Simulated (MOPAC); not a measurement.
# C2H7PSi (SMILES [H]/P=C(/C)[SiH3]) at PM7- (COSMO dmf)

Aim: the vertical singlet–triplet gap of C2H7PSi at PM7- (COSMO dmf), from 2 runs. 

The calculation is run with MOPAC 23.2.5.

10 further runs of the same task are left out: 4 that didn't finish, 6 set aside as unsound or not needed.

## (1) The molecule

C2H7PSi: 11 atoms, total charge 0, spin state singlet. SMILES: `[H]/P=C(/C)[SiH3]`. Geometry: relaxed at GFN2-xTB.

Bond lengths: C1–C2 1.498 Å, C2–Si3 1.893 Å, C2–P4 1.684 Å, C1–H5 1.091 Å, C1–H6 1.091 Å, C1–H7 1.089 Å, Si3–H8 1.465 Å, Si3–H9 1.463 Å, Si3–H10 1.465 Å, P4–H11 1.407 Å. Some angles: C1–C2–Si3 117.7°, C1–C2–P4 118.5°, Si3–C2–P4 123.8°, C2–C1–H5 110.2°, C2–C1–H6 110.2°, C2–C1–H7 111.8°, C2–Si3–H8 109.2°, C2–Si3–H9 108.1°, C2–Si3–H10 109.1°, C2–P4–H11 97.2°.

## (2) Energy and one-electron properties at PM7- (COSMO dmf)

The input, mol.mop:

```
PM7- EPS=37.2 DAMP=1.0 ITRY=80 SUPER PULAY 1SCF DENSITY PL BONDS AUX(PRECISION=6) T=10M THREADS=1
properties of C2H7PSi
CC([SiH3])=P
C
C 1 r2
Si 2 r3 1 a3
P 2 r4 1 a4 3 d4
H 1 r5 2 a5 4 d5
H 1 r6 5 a6 2 d6
H 1 r7 5 a7 6 d7
H 3 r8 2 a8 1 d8
H 3 r9 8 a9 2 d9
H 3 r10 9 a10 8 d10
H 4 r11 2 a11 1 d11

r2 1.498258
r3 1.892897
a3 117.731000
r4 1.684374
a4 118.505610
d4 179.870290
r5 1.090808
a5 110.159980
d5 -120.981820
r6 1.090899
a6 107.200730
d6 119.932200
r7 1.089369
a7 108.630070
d7 117.242480
r8 1.465274
a8 109.167280
d8 119.754170
r9 1.463339
a9 110.331180
d9 118.644310
r10 1.465357
a10 110.356310
d10 -121.413940
r11 1.407275
a11 97.178630
d11 -179.788450
```

Started as:

```bash
$ mopac mol.mop
```

mol.out:

```text
MOPAC v23.2.5
PM7- CALCULATION RESULTS
[...]
           Empirical Formula: C2 H7 Si P  =    11 atoms
      MOLECULAR POINT GROUP   :   Cs
[...]
     SCF FIELD WAS ACHIEVED
[...]
          FINAL HEAT OF FORMATION =         56.42492 KCAL/MOL =     236.08186 KJ/MOL
          VAN DER WAALS AREA      =        134.90 SQUARE ANGSTROMS
          DIELECTRIC ENERGY       =         -0.66421 EV
          COSMO AREA              =        134.90 SQUARE ANGSTROMS
          COSMO VOLUME            =        129.22 CUBIC ANGSTROMS
          IONIZATION POTENTIAL    =         11.329524 EV
          HOMO LUMO ENERGIES (EV) =        -11.330 -3.183
          NO. OF FILLED LEVELS    =         12
          MOLECULAR WEIGHT        =         90.1366         POINT GROUP:  Cs
[...]
                             CARTESIAN COORDINATES
   1    C        0.000000000     0.000000000     0.000000000
   2    C        1.498258000     0.000000000     0.000000000
   3   Si        2.379062766     1.675482622     0.000000000
   4    P        2.302116742    -1.480174201     0.003350923
   5    H       -0.375938900     0.525120633    -0.879079266
   6    H       -0.376946270     0.528108172     0.876968584
   7    H       -0.405360650    -1.011141036     0.001169132
   8    H        3.210904350     1.781698417     1.201576331
   9    H        1.359273762     2.724932639    -0.006788076
  10    H        3.221430280     1.775545711    -1.194853752
  11    H        3.613013289    -0.968356660     0.007347509
           Empirical Formula: C2 H7 Si P  =    11 atoms
[...]
              NET ATOMIC CHARGES AND DIPOLE CONTRIBUTIONS
  ATOM NO.   TYPE          CHARGE      No. of ELECS.   s-Pop       p-Pop       d-Pop
    1          C          -0.425019        4.4250     1.03785     3.38717
    2          C          -0.016427        4.0164     1.12988     2.88655
    3         Si           0.079403        3.9206     0.91493     2.86694     0.13873
    4          P          -0.685194        5.6852     1.81920     3.81227     0.05372
    5          H           0.219029        0.7810     0.78097
    6          H           0.217685        0.7823     0.78231
    7          H           0.179430        0.8206     0.82057
    8          H           0.071727        0.9283     0.92827
    9          H           0.076896        0.9231     0.92310
   10          H           0.071551        0.9284     0.92845
   11          H           0.210919        0.7891     0.78908
 DIPOLE           X         Y         Z       TOTAL
 POINT-CHG.    -1.551     6.993    -0.010     7.163
 HYBRID         0.094    -0.954     0.001     0.958
 SUM           -1.457     6.039    -0.009     6.213
[...]
 * JOB ENDED NORMALLY *
[...]
```

It took 0.04 s on 1 thread of Arm Neoverse N1, shared host.

Atomic charges (e):

| atom | program's own |
| --- | --- |
| C1 | -0.425 |
| C2 | -0.016 |
| Si3 | +0.079 |
| P4 | -0.685 |
| H5 | +0.219 |
| H6 | +0.218 |
| H7 | +0.179 |
| H8 | +0.072 |
| H9 | +0.077 |
| H10 | +0.072 |
| H11 | +0.211 |

## (3) The triplet, same level

The input, calc.mop:

```
PM7- PULAY ITRY=80 SUPER EPS=37.2 BONDS UHF DENSITY TRIPLET 1SCF DAMP=1.0 PL AUX(PRECISION=6) THREADS=1
C2H7PSi charge 0

C
C 1 r2
Si 2 r3 1 a3
P 2 r4 1 a4 3 d4
H 1 r5 2 a5 4 d5
H 1 r6 5 a6 2 d6
H 1 r7 5 a7 6 d7
H 3 r8 2 a8 1 d8
H 3 r9 8 a9 2 d9
H 3 r10 9 a10 8 d10
H 4 r11 2 a11 1 d11

r2 1.498258
r3 1.892897
a3 117.731000
r4 1.684374
a4 118.505610
d4 179.870290
r5 1.090808
a5 110.159980
d5 -120.981820
r6 1.090899
a6 107.200730
d6 119.932200
r7 1.089369
a7 108.630070
d7 117.242480
r8 1.465274
a8 109.167280
d8 119.754170
r9 1.463339
a9 110.331180
d9 118.644310
r10 1.465357
a10 110.356310
d10 -121.413940
r11 1.407275
a11 97.178630
d11 -179.788450
```

Started as:

```bash
$ mopac calc.mop
```

calc.out, cut to the lines that bear on the results:

```text
MOPAC v23.2.5
PM7- CALCULATION RESULTS
[...]
           Empirical Formula: C2 H7 Si P  =    11 atoms
      MOLECULAR POINT GROUP   :   Cs
[...]
     SCF FIELD WAS ACHIEVED
[...]
          FINAL HEAT OF FORMATION =        117.57340 KCAL/MOL =     491.92712 KJ/MOL
          VAN DER WAALS AREA      =        134.90 SQUARE ANGSTROMS
          DIELECTRIC ENERGY       =         -1.08231 EV
          COSMO AREA              =        134.90 SQUARE ANGSTROMS
          COSMO VOLUME            =        129.22 CUBIC ANGSTROMS
          IONIZATION POTENTIAL    =          9.140822 EV
          ALPHA SOMO LUMO (EV)    =         -9.141 -0.795
          BETA  SOMO LUMO (EV)    =        -10.974 -6.268
          NO. OF ALPHA ELECTRONS  =         13
          NO. OF BETA  ELECTRONS  =         11
          MOLECULAR WEIGHT        =         90.1366         POINT GROUP:  Cs
[...]
                             CARTESIAN COORDINATES
   1    C        0.000000000     0.000000000     0.000000000
   2    C        1.498258000     0.000000000     0.000000000
[...]
              NET ATOMIC CHARGES AND DIPOLE CONTRIBUTIONS
  ATOM NO.   TYPE          CHARGE      No. of ELECS.   s-Pop       p-Pop       d-Pop
    1          C          -0.362171        4.3622     1.04153     3.32064
    2          C          -0.217718        4.2177     1.09564     3.12207
    3         Si           0.188279        3.8117     0.94763     2.72533     0.13875
    4          P          -0.833277        5.8333     1.80623     3.97266     0.05439
    5          H           0.213984        0.7860     0.78602
    6          H           0.212617        0.7874     0.78738
    7          H           0.234011        0.7660     0.76599
    8          H           0.100383        0.8996     0.89962
    9          H           0.116677        0.8833     0.88332
   10          H           0.100219        0.8998     0.89978
   11          H           0.246995        0.7530     0.75300
 DIPOLE           X         Y         Z       TOTAL
 POINT-CHG.    -1.709     9.474    -0.011     9.627
 HYBRID        -0.065    -1.238    -0.001     1.239
 SUM           -1.774     8.236    -0.012     8.425
[...]
                    (S**2)  =    2.003776
[...]
 * JOB ENDED NORMALLY *
[...]
```

Run time: 0.06 s. Hardware: 1 thread of Arm Neoverse N1, shared host.

Atomic charges (e):

| atom | program's own |
| --- | --- |
| C1 | -0.362 |
| C2 | -0.218 |
| Si3 | +0.188 |
| P4 | -0.833 |
| H5 | +0.214 |
| H6 | +0.213 |
| H7 | +0.234 |
| H8 | +0.100 |
| H9 | +0.117 |
| H10 | +0.100 |
| H11 | +0.247 |

## (4) Results

At PM7- (COSMO dmf):

| quantity | value |
| --- | --- |
| singlet: dipole moment | 6.21 D |
| singlet: HOMO energy | -11.33 eV |
| singlet: LUMO energy | -3.18 eV |
| singlet: HOMO–LUMO gap | 8.15 eV |
| singlet: heat of formation | 56.4 kcal/mol |
| triplet: dipole moment | 8.43 D |
| triplet: HOMO energy (over α and β) | -9.14 eV |
| triplet: LUMO energy (over α and β) | -6.27 eV |
| triplet: heat of formation | 117.6 kcal/mol |
| triplet: ⟨S²⟩ | 2.004 |
| vertical energy of the triplet above the singlet | 2.652 eV |

**Reading.** At this shape the triplet lies 2.65 eV (256 kJ/mol) above the singlet.
